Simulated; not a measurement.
# AlCl2F2H4N: two geometries relaxed

Aim: relax the geometries before and after the reaction (exchange6), and see whether they are two minima and how far apart in energy. Meant to form: Al1–F6, H5–F8, H7–N2; to break: Al1–N2, H5–F6, H7–F8. The start is a guess near the saddle point, from which both ends are pulled out.

Program: an electronic-structure code. Level of theory: RKS B3LYP-D4/def2-SVP. These are calculated values, not measurements.

### Step 1. The system as given

Bond lengths: Al1–N2 2.238 Å, Al1–Cl3 2.019 Å, Al1–Cl4 2.018 Å, Al1–F6 2.112 Å, N2–H9 1.012 Å, N2–H10 1.012 Å. Angles: Al1–N2–H9 115.3°, Al1–N2–H10 116.1°, H9–N2–H10 108.2°, N2–Al1–Cl3 106.9°, N2–Al1–Cl4 108.8°, N2–Al1–F6 85.4°, Cl3–Al1–Cl4 134.8°, Cl3–Al1–F6 104.5°, Cl4–Al1–F6 105.0°.

Coordinates:

```xyz
10

Al   -1.0426   -0.1201   -0.9968
N     0.4993   -0.9893    0.3732
Cl   -0.2478   -0.1232   -2.8527
Cl   -2.8734   -0.4886   -0.2325
H     0.4259    1.7168    0.6090
F    -0.4746    1.7430   -0.1802
H     1.0248    0.0919    0.9552
F     1.2748    1.2226    1.2937
H     1.2621   -1.4707   -0.0846
H     0.1513   -1.5824    1.1156
```

### Step 2. Pulling towards end A

Springs on the bonds that form and break draw the guess towards this end; the thresholds are loose.

Contents of input.yaml:

```yaml
crystal:
  periodic: [false, false, false]
  atoms:
    - { symbol: Al, position_ang: [-1.0426, -0.1201, -0.9968] }
    - { symbol: "N", position_ang: [0.4993, -0.9893, 0.3732] }
    - { symbol: Cl, position_ang: [-0.2478, -0.1232, -2.8527] }
    - { symbol: Cl, position_ang: [-2.8734, -0.4886, -0.2325] }
    - { symbol: H, position_ang: [0.4259, 1.7168, 0.609] }
    - { symbol: F, position_ang: [-0.4746, 1.743, -0.1802] }
    - { symbol: H, position_ang: [1.0248, 0.0919, 0.9552] }
    - { symbol: F, position_ang: [1.2748, 1.2226, 1.2937] }
    - { symbol: H, position_ang: [1.2621, -1.4707, -0.0846] }
    - { symbol: H, position_ang: [0.1513, -1.5824, 1.1156] }
basis:
  gaussian: { orbitals: def2-SVP }
hamiltonian:
  xc: b3lyp
  dispersion: d4
relax:
  f_tol: 0.15
  max_steps: 25
  restrain:
    - { distance: [0, 5], at: 3.08, k: 30.0 }
    - { distance: [4, 7], at: 2.18, k: 30.0 }
    - { distance: [6, 1], at: 2.32, k: 30.0 }
    - { distance: [0, 1], at: 1.92, k: 30.0 }
    - { distance: [4, 5], at: 0.88, k: 30.0 }
    - { distance: [6, 7], at: 0.88, k: 30.0 }
```

On the command line:

```
> dft run input.yaml --threads 2 --pin off --max-ram 3072MiB --backend cpu --events-out ev --progress --plain --runs-dir out
```

Output, cut to the lines that bear on the results:

```text
Warning: RAYON_NUM_THREADS=2 ignored (pool sized by the plan → 2); use --threads N
[...]
Functional definition: B3LYP
[...]
1179 factors; integrals over basis functions are off by at most 3.4e-4 eV
[...]
mean field -38623.09658843 eV, -1419.3726199498 hartree, gradient 1.5e-5 eV, S^2 0.000000; 0 other end points of the search recorded, 0 dependent functions left out
[...]
reference -38623.09684542 eV, -1419.3726293939 hartree; 38, 38 occupied and 78, 78 virtual orbitals, 1179 factors
relax step   1: F+E_penalty+E_count = -38623.46793396 eV  Δ(F+E_penalty+E_count) = +0.000e0 eV  max|allowed force component| = 3.447e0 eV/Å  E_restraint = 47.70572763 eV  max|allowed force component, restraints' pulls added| = 3.162e1 eV/Å  Δτ_max = 0.0000 Å  (26 SCF iters, accepted)
[...]
relax step   7: F+E_penalty+E_count = -38622.65791251 eV  Δ(F+E_penalty+E_count) = +2.103e-2 eV  max|allowed force component| = 1.290e0 eV/Å  E_restraint = 0.09897579 eV  max|allowed force component, restraints' pulls added| = 3.381e-1 eV/Å  Δτ_max = 0.1518 Å  (29 SCF iters, accepted)
[...]
relax step   8: F+E_penalty+E_count = -38622.67470653 eV  Δ(F+E_penalty+E_count) = -1.679e-2 eV  max|allowed force component| = 1.342e0 eV/Å  E_restraint = 0.08275690 eV  max|allowed force component, restraints' pulls added| = 1.351e-1 eV/Å  Δτ_max = 0.0965 Å  (28 SCF iters, accepted)
  distance Al 0 - F 5 = 3.0686 Å
  distance H 4 - F 7 = 2.1682 Å
  distance H 6 - N 1 = 2.3045 Å
  distance Al 0 - N 1 = 1.8697 Å
  distance H 4 - F 5 = 0.9135 Å
  distance H 6 - F 7 = 0.9169 Å
1179 factors; integrals over basis functions are off by at most 3.3e-4 eV
mean field -38622.33928096 eV, -1419.3447894135 hartree, gradient 1.6e-5 eV, S^2 0.000000; 1 other end points of the search recorded, 0 dependent functions left out
[...]
reference -38622.33954528 eV, -1419.3447991271 hartree; 38, 38 occupied and 78, 78 virtual orbitals, 1179 factors
Total energy: -38622.67497085 eV, -1419.3571257894 hartree
Atom 0 at    -0.925898    -0.621086    -0.963847 Å, force     1.101590    -0.279943     1.116046 eV/Å
Atom 1 at     0.344090    -1.361297     0.191628 Å, force    -0.890640     1.088323    -0.797416 eV/Å
Atom 2 at    -0.335194    -0.148712    -2.910241 Å, force     0.002790    -0.003201    -0.023940 eV/Å
Atom 3 at    -2.904246    -0.523075    -0.297404 Å, force    -0.007926     0.000172    -0.015899 eV/Å
Atom 4 at     0.172773     2.373607     0.448883 Å, force     1.050878    -0.117512     0.874568 eV/Å
Atom 5 at    -0.524523     2.306788    -0.137400 Å, force    -0.844502    -0.428130    -0.770280 eV/Å
Atom 6 at     1.343773     0.401494     1.288814 Å, force    -0.540091    -1.341624    -0.586051 eV/Å
Atom 7 at     1.617185     1.224478     1.586564 Å, force     0.083856     1.177537     0.162486 eV/Å
Atom 8 at     1.193469    -1.761052    -0.206561 Å, force    -0.085820    -0.058363     0.133140 eV/Å
Atom 9 at     0.018371    -1.891145     0.999463 Å, force     0.129866    -0.037258    -0.092654 eV/Å
Dipole moment:     0.311557    -0.516952     0.230604 e Å
```

Run time: 71 s. Hardware: 2 threads of AMD EPYC, shared host; peak memory 0.31 GiB.

Relaxation path:

| step | energy from step 1 (eV) | largest force component (eV/Å) |
| --- | --- | --- |
| 1 | 0.0000 | 3.4473 |
| 2 | 0.4147 | 2.9591 |
| 3 | 1.3109 | 6.8402 |
| 4 | 0.9425 | 1.7674 |
| 5 | 0.8543 | 1.3982 |
| 6 | 0.7890 | 1.1625 |
| 7 | 0.8100 | 1.2902 |
| 8 | 0.7932 | 1.3416 |

Step 1 is the start. Energies and forces in the table leave out the springs, which the log lists apart; the run stops on the force with the springs' pull added.

After: Bond lengths: Al1–N2 1.870 Å, Al1–Cl3 2.088 Å, Al1–Cl4 2.090 Å, H5–F6 0.913 Å, H7–F8 0.917 Å, N2–H9 1.020 Å, N2–H10 1.020 Å. Angles: Al1–N2–H9 118.7°, Al1–N2–H10 118.6°, H9–N2–H10 111.8°, N2–Al1–Cl3 118.3°, N2–Al1–Cl4 117.7°, Cl3–Al1–Cl4 123.7°.

Pairs that crossed the distance rule for bonds on the way: came closer H5–F6, H7–F8; moved apart Al1–F6.

### Step 3. Relaxing end A

It starts where the restrained run ended.

Contents of input.yaml:

```yaml
crystal:
  periodic: [false, false, false]
  atoms:
    - { symbol: Al, position_ang: [-0.925898, -0.621086, -0.963847] }
    - { symbol: "N", position_ang: [0.34409, -1.361297, 0.191628] }
    - { symbol: Cl, position_ang: [-0.335194, -0.148712, -2.910241] }
    - { symbol: Cl, position_ang: [-2.904246, -0.523075, -0.297404] }
    - { symbol: H, position_ang: [0.172773, 2.373607, 0.448883] }
    - { symbol: F, position_ang: [-0.524523, 2.306788, -0.1374] }
    - { symbol: H, position_ang: [1.343773, 0.401494, 1.288814] }
    - { symbol: F, position_ang: [1.617185, 1.224478, 1.586564] }
    - { symbol: H, position_ang: [1.193469, -1.761052, -0.206561] }
    - { symbol: H, position_ang: [0.018371, -1.891145, 0.999463] }
basis:
  gaussian: { orbitals: def2-SVP }
hamiltonian:
  xc: b3lyp
  dispersion: d4
relax:
  f_tol: 0.03
  max_steps: 50
```

On the command line:

```
> dft run input.yaml --threads 2 --pin off --max-ram 3072MiB --backend cpu --events-out ev --progress --plain --runs-dir out
```

Output, cut to the lines that bear on the results:

```text
Warning: RAYON_NUM_THREADS=2 ignored (pool sized by the plan → 2); use --threads N
[...]
[... 1 set-up line as earlier in the session ...]
[...]
1168 factors; integrals over basis functions are off by at most 3.0e-4 eV
[...]
mean field -38622.33930156 eV, -1419.3447901706 hartree, gradient 7.5e-5 eV, S^2 0.000000; 0 other end points of the search recorded, 0 dependent functions left out
[...]
reference -38622.33956304 eV, -1419.3447997796 hartree; 38, 38 occupied and 78, 78 virtual orbitals, 1168 factors
relax step   1: F+E_penalty+E_count = -38622.67472713 eV  Δ(F+E_penalty+E_count) = +0.000e0 eV  max|allowed force component| = 1.342e0 eV/Å  Δτ_max = 0.0000 Å  (26 SCF iters, accepted)
[...]
relax step   4: F+E_penalty+E_count = -38623.89002319 eV  Δ(F+E_penalty+E_count) = -3.730e-1 eV  max|allowed force component| = 8.209e-1 eV/Å  Δτ_max = 0.1950 Å  (29 SCF iters, accepted)
[...]
Total energy: -38625.57396818 eV, -1419.4636619761 hartree
Atom 0 at    -0.876429     0.085035    -0.816438 Å, force     0.010173     0.014569     0.007299 eV/Å
Atom 1 at     0.427654    -0.909777     0.313901 Å, force    -0.004004     0.001913     0.006898 eV/Å
Atom 2 at    -0.217924    -0.259418    -2.795968 Å, force     0.000065    -0.004888     0.000942 eV/Å
Atom 3 at    -2.765357    -0.633046    -0.194440 Å, force     0.001885    -0.004401     0.001670 eV/Å
Atom 4 at     0.627305     1.790790     0.794326 Å, force     0.008527    -0.011832     0.003800 eV/Å
Atom 5 at    -0.532702     1.667117    -0.252306 Å, force    -0.009444     0.012514    -0.007731 eV/Å
Atom 6 at     0.953439    -0.210178     0.873006 Å, force    -0.002972    -0.003436    -0.009462 eV/Å
Atom 7 at     1.322397     1.471513     1.368228 Å, force    -0.007759     0.004329    -0.001873 eV/Å
Atom 8 at     1.095757    -1.444133    -0.247228 Å, force     0.010977    -0.001912    -0.009551 eV/Å
Atom 9 at    -0.034339    -1.557902     0.956818 Å, force    -0.007450    -0.006855     0.008008 eV/Å
Dipole moment:     0.529549    -0.623995     0.453624 e Å
```

It took 2.1 min on 2 threads of AMD EPYC, shared host; peak memory 0.3 GiB.

The steps of the relaxation:

| step | energy from step 1 (eV) | largest force component (eV/Å) |
| --- | --- | --- |
| 1 | 0.0000 | 1.3418 |
| 2 | -0.4040 | 0.6519 |
| 3 | -0.8423 | 0.9712 |
| 4 | -1.2153 | 0.8209 |
| 5 | -1.5178 | 0.9676 |
| 6 | -1.8546 | 1.9056 |
| 7 | -2.2281 | 2.8010 |
| 8 | -2.5664 | 2.0243 |
| 9 | -2.7897 | 0.9248 |
| 10 | -2.8489 | 0.8710 |
| 11 | -2.8878 | 0.4198 |
| 12 | -2.8892 | 0.2983 |
| 13 | -2.8982 | 0.0629 |
| 14 | -2.8990 | 0.0146 |

Step 1 is the start.

After: Bond lengths: Al1–N2 1.992 Å, Al1–Cl3 2.114 Å, Al1–Cl4 2.114 Å, Al1–F6 1.714 Å, N2–H7 1.039 Å, H5–F8 0.956 Å, N2–H9 1.023 Å, N2–H10 1.023 Å. Angles: Al1–N2–H7 107.5°, Al1–N2–H9 112.2°, Al1–N2–H10 112.2°, H7–N2–H9 108.5°, H7–N2–H10 108.5°, H9–N2–H10 108.0°, N2–Al1–Cl3 104.2°, N2–Al1–Cl4 104.4°, N2–Al1–F6 98.2°, Cl3–Al1–Cl4 119.9°, Cl3–Al1–F6 113.3°, Cl4–Al1–F6 113.3°.

Pairs that crossed the distance rule for bonds on the way: came closer Al1–F6, N2–H7, H5–F8; moved apart H5–F6, H7–F8.

(Part 1 of 2 ends here.)
